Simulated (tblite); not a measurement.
# singlet CH4GeN+ at 3 levels

Aim: a comparison of 3 runs (GFN1-xTB, GFN2-xTB, IPEA1-xTB) of singlet CH4GeN+. 

The calculation is run with tblite 0.8.0.

16 further runs of the same task are left out: 1 for a known fault of the program, 1 that didn't finish, 14 set aside as unsound or not needed.

### Step 1. The structure to begin with

The species is CH4GeN+ (7 atoms), meant as a singlet with charge +1. As SMILES of the parent species, `[H]/N=[CH]/[GeH2]`. The shape comes from GFN2-xTB, which is rough for such elements, and wasn't checked as a minimum. This is one conformer, not always the lowest. That shape belongs to the parent species and isn't relaxed for this state.

Bond lengths: N1–C2 1.239 Å, C2–Ge3 2.017 Å, N1–H4 1.019 Å, C2–H5 1.100 Å, Ge3–H6 1.572 Å, Ge3–H7 1.572 Å. Angles: N1–C2–Ge3 126.3°, N1–C2–H5 125.5°, Ge3–C2–H5 108.2°, C2–N1–H4 120.0°, C2–Ge3–H6 98.1°, C2–Ge3–H7 98.1°, H6–Ge3–H7 95.5°.

### Step 2. Energy and forces at GFN1-xTB (run 1)

Input file geom.xyz:

```xyz
7

N     -1.435450    -0.853740    -0.413880
C     -0.439180    -0.123530    -0.311720
Ge     0.912700    -0.150020     1.184610
H     -2.059040    -0.757130    -1.214360
H     -0.143020     0.655540    -1.029190
H      0.948890     1.393620     1.479240
H      2.215110    -0.164730     0.305300
```

Input file calc.py:

```python
# GFN1-xTB energy and gradient with ASE
import json
import numpy as np
from ase.io import read
from tblite.ase import TBLite
from ase.units import kcal, mol as mol_
from ase.units import Debye

atoms = read("geom.xyz")
start = atoms.get_positions()

atoms.calc = TBLite(
    method="GFN1-xTB",
    charge=1,
    accuracy=0.1,
    spin_polarization=1.0,
    verbosity=0,
)
print(f"E: {atoms.get_potential_energy() / (kcal / mol_):.6f} kcal/mol")
print(f"Dipole: {np.linalg.norm(atoms.get_dipole_moment()) / Debye:.4f} D")
for a, q in zip(atoms, atoms.get_charges()):
    print(f"{a.symbol}{a.index + 1} {q:+.4f}")
print("Forces (eV/angstrom):")
for a, F in zip(atoms, atoms.get_forces()):
    print(f"{a.symbol:<2} {F[0]:11.6f} {F[1]:11.6f} {F[2]:11.6f}")
json.dump(dict(energy=atoms.get_potential_energy(), forces=atoms.get_forces().tolist(), dipole=atoms.get_dipole_moment().tolist(), charges=atoms.get_charges().tolist(),
               symbols=atoms.get_chemical_symbols(), start=start.tolist(), final=atoms.positions.tolist()), open("results.json", "w"))
```

Command:

```
$ python calc.py
```

What it wrote:

```text
E: -5360.416908 kcal/mol
Dipole: 2.2774 D
N1 -0.2215
C2 +0.1697
Ge3 +0.5615
H4 +0.2930
H5 +0.1260
H6 +0.0358
H7 +0.0356
Forces (eV/angstrom):
N     0.147276    0.160151   -0.053801
C    -0.525774   -0.831286    0.543671
Ge    0.205161    1.792411   -2.155556
H    -0.104503   -0.055522   -0.040777
H     0.284347    0.019921    0.279925
H     0.079007   -0.647946    0.634926
H    -0.085513   -0.437730    0.791613
```

Wall time 0.75 s (1 thread of Intel Xeon at 2.70GHz, shared host).

### Step 3. Energy and forces at GFN2-xTB (run 2)

Input file job.py:

```python
import json
import numpy as np
from tblite.interface import Calculator

symbols = ["N", "C", "Ge", "H", "H", "H", "H"]
numbers = np.array([7, 6, 32, 1, 1, 1, 1])
positions = np.array([
    [-1.435450, -0.853740, -0.413880],
    [-0.439180, -0.123530, -0.311720],
    [0.912700, -0.150020, 1.184610],
    [-2.059040, -0.757130, -1.214360],
    [-0.143020, 0.655540, -1.029190],
    [0.948890, 1.393620, 1.479240],
    [2.215110, -0.164730, 0.305300],
]) / 0.529177210903  # angstrom to bohr

tb = Calculator("GFN2-xTB", numbers, positions, charge=1, uhf=0)
tb.set("verbosity", 0)
tb.set("accuracy", 0.1)
result = tb.singlepoint()

print(f"total energy: {result.get('energy') * 27.211386:.8f} eV")
eps = np.atleast_2d(result.get("orbital-energies")) * 27.211386
occ = np.atleast_2d(result.get("orbital-occupations"))
filled = occ.sum(axis=0) if eps.shape[0] == 1 else occ[0]
homo = np.nonzero(filled > 0.5)[0].max()
print(f"HOMO {eps[0, homo]:.4f} eV")
if homo + 1 < eps.shape[1]:
    print(f"LUMO {eps[0, homo + 1]:.4f} eV, gap {eps[0, homo + 1] - eps[0, homo]:.4f} eV")
mu = result.get("dipole") * 2.541746
print(f"|mu|: {np.linalg.norm(mu):.4f} D, components " + " ".join(f"{c:.4f}" for c in mu))
q = result.get("charges")
g = result.get("gradient")
print("atom     charge      dE/dx        dE/dy        dE/dz   (Eh/bohr)")
for i, s in enumerate(symbols):
    print(f"{s:<2}{i + 1:<3} {q[i]:9.4f} {g[i, 0]:12.7f} {g[i, 1]:12.7f} {g[i, 2]:12.7f}")
print(f"gradient norm {np.linalg.norm(g):.6f} Eh/bohr")
out = {k: np.asarray(result.get(k)).tolist() for k in ("energy", "gradient", "charges", "dipole", "orbital-energies", "orbital-occupations")}
out.update(symbols=symbols, positions=(positions * 0.529177210903).tolist())
json.dump(out, open("results.json", "w"))
```

Command:

```
$ python job.py
```

What it wrote:

```text
total energy: -230.08800530 eV
HOMO -17.0430 eV
LUMO -16.0333 eV, gap 1.0096 eV
|mu|: 1.2863 D, components 0.6988 -0.2257 1.0561
atom     charge      dE/dx        dE/dy        dE/dz   (Eh/bohr)
N 1     -0.0747   -0.0232470   -0.0271346    0.0110602
C 2      0.0599    0.0385745    0.0345498   -0.0044788
Ge3      0.3257   -0.0095555   -0.0259144    0.0240614
H 4      0.2707    0.0074049    0.0080406   -0.0026835
H 5      0.1948   -0.0089368   -0.0013978   -0.0077677
H 6      0.1119    0.0005565    0.0026977   -0.0125413
H 7      0.1117   -0.0047966    0.0091587   -0.0076502
gradient norm 0.077729 Eh/bohr
```

It took 0.25 s on 1 thread of Intel Xeon at 2.70GHz, shared host.

### Step 4. Energy and forces at IPEA1-xTB (run 3)

Input file calc.py:

```python
# IPEA1-xTB energy and gradient
import json
import numpy as np
from tblite.interface import Calculator
from tblite.interface import symbols_to_numbers

geometry = """
N     -1.435450    -0.853740    -0.413880
C     -0.439180    -0.123530    -0.311720
Ge     0.912700    -0.150020     1.184610
H     -2.059040    -0.757130    -1.214360
H     -0.143020     0.655540    -1.029190
H      0.948890     1.393620     1.479240
H      2.215110    -0.164730     0.305300
"""
lines = [l.split() for l in geometry.strip().splitlines()]
symbols = [l[0] for l in lines]
numbers = np.array(symbols_to_numbers(symbols))
positions = np.array([l[1:4] for l in lines], float) / 0.529177210903

calc = Calculator("IPEA1-xTB", numbers, positions, charge=1, uhf=0)
calc.set("accuracy", 0.1)
calc.add("spin-polarization", 1.0)
wfn = calc.singlepoint()

print(f"Total energy: {wfn.get('energy') * 2625.4996:.8f} kJ/mol")
eps = np.atleast_2d(wfn.get("orbital-energies")) * 27.211386
occ = np.atleast_2d(wfn.get("orbital-occupations"))
filled = occ.sum(axis=0) if eps.shape[0] == 1 else occ[0]
homo = np.nonzero(filled > 0.5)[0].max()
print("  MO   occupation   energy/eV")
for i in range(max(0, homo - 4), min(eps.shape[1], homo + 5)):
    print(f"{i + 1:4d} {filled[i]:10.4f} {eps[0, i]:12.4f}")
mu = wfn.get("dipole") * 2.541746
print(f"|mu|: {np.linalg.norm(mu):.4f} D, components " + " ".join(f"{c:.4f}" for c in mu))
q = wfn.get("charges")
g = wfn.get("gradient")
print("atom     charge      dE/dx        dE/dy        dE/dz   (Eh/bohr)")
for i, s in enumerate(symbols):
    print(f"{s:<2}{i + 1:<3} {q[i]:9.4f} {g[i, 0]:12.7f} {g[i, 1]:12.7f} {g[i, 2]:12.7f}")
print(f"gradient norm {np.linalg.norm(g):.6f} Eh/bohr")
out = {k: np.asarray(wfn.get(k)).tolist() for k in ("energy", "gradient", "charges", "dipole", "orbital-energies", "orbital-occupations")}
out.update(symbols=symbols, positions=(positions * 0.529177210903).tolist())
json.dump(out, open("results.json", "w"))
```

Command:

```
$ python calc.py
```

What it wrote:

```text
------------------------------------------------------------
  cycle        total energy    energy error   density error
------------------------------------------------------------
      1     -9.900689321105  -1.0039974E+01   2.9071924E-01
      2     -9.771470905001   1.2921842E-01   2.5083564E-01
      3     -9.948462313525  -1.7699141E-01   1.6972737E-01
      4     -9.961507562920  -1.3045249E-02   8.0696050E-02
      5     -10.03475771740  -7.3250154E-02   4.3990156E-02
      6     -10.04981626676  -1.5058549E-02   1.1424046E-02
      7     -10.05054362931  -7.2736255E-04   4.7956324E-03
      8     -10.05069712621  -1.5349690E-04   1.3311597E-03
      9     -10.05070950624  -1.2380031E-05   1.1703759E-04
     10     -10.05070955575  -4.9509591E-08   5.4642644E-05
     11     -10.05070956268  -6.9288717E-09   2.9106748E-05
     12     -10.05070956898  -6.3005601E-09   1.1992872E-06
------------------------------------------------------------

 total:                                   0.008 sec
Total energy: -26388.13395307 kJ/mol
  MO   occupation   energy/eV
   4     1.0000     -23.0947
   5     1.0000     -20.9742
   6     1.0000     -20.2852
   7     1.0000     -18.7697
   8     1.0000     -17.9601
   9     0.0000     -16.6868
  10     0.0000     -13.1727
  11     0.0000     -12.3984
  12     0.0000     -11.2607
|mu|: 0.5353 D, components -0.4490 -0.2404 -0.1650
atom     charge      dE/dx        dE/dy        dE/dz   (Eh/bohr)
N 1     -0.0904   -0.0266853   -0.0257418    0.0055129
C 2      0.1711    0.0243635    0.0429608   -0.0310512
Ge3      0.0958    0.0005825   -0.0492119    0.0658950
H 4      0.3110    0.0102277    0.0067752    0.0020338
H 5      0.2577   -0.0141020   -0.0041552   -0.0096791
H 6      0.1276   -0.0026245    0.0214761   -0.0112643
H 7      0.1274    0.0082381    0.0078968   -0.0214471
gradient norm 0.114989 Eh/bohr
```

It took 0.22 s on 1 thread of Intel Xeon at 2.70GHz, shared host.

### Step 5. The series

```
run      level  spin polarization  energy (Eh)  largest force (eV/Å)  wall time
  1   GFN1-xTB                  1    -8.542368                 2.811     0.75 s
  2   GFN2-xTB                  –    -8.455578                 2.673     0.25 s
  3  IPEA1-xTB                  1   -10.050710                 4.229     0.22 s
```

### Step 6. Outcome

| quantity | value |
| --- | --- |
| run 3: total energy | -10.05071 Eh |
| run 3: HOMO energy | -17.96 eV |
| run 3: LUMO energy | -16.69 eV |
| run 3: HOMO–LUMO gap | 1.27 eV |
| run 3: largest force on an atom | 4.229 eV/Å |

Force-field and semi-empirical energies have zeros of their own, so their totals don't compare. All runs together took 1.2 s, the longest 0.75 s.
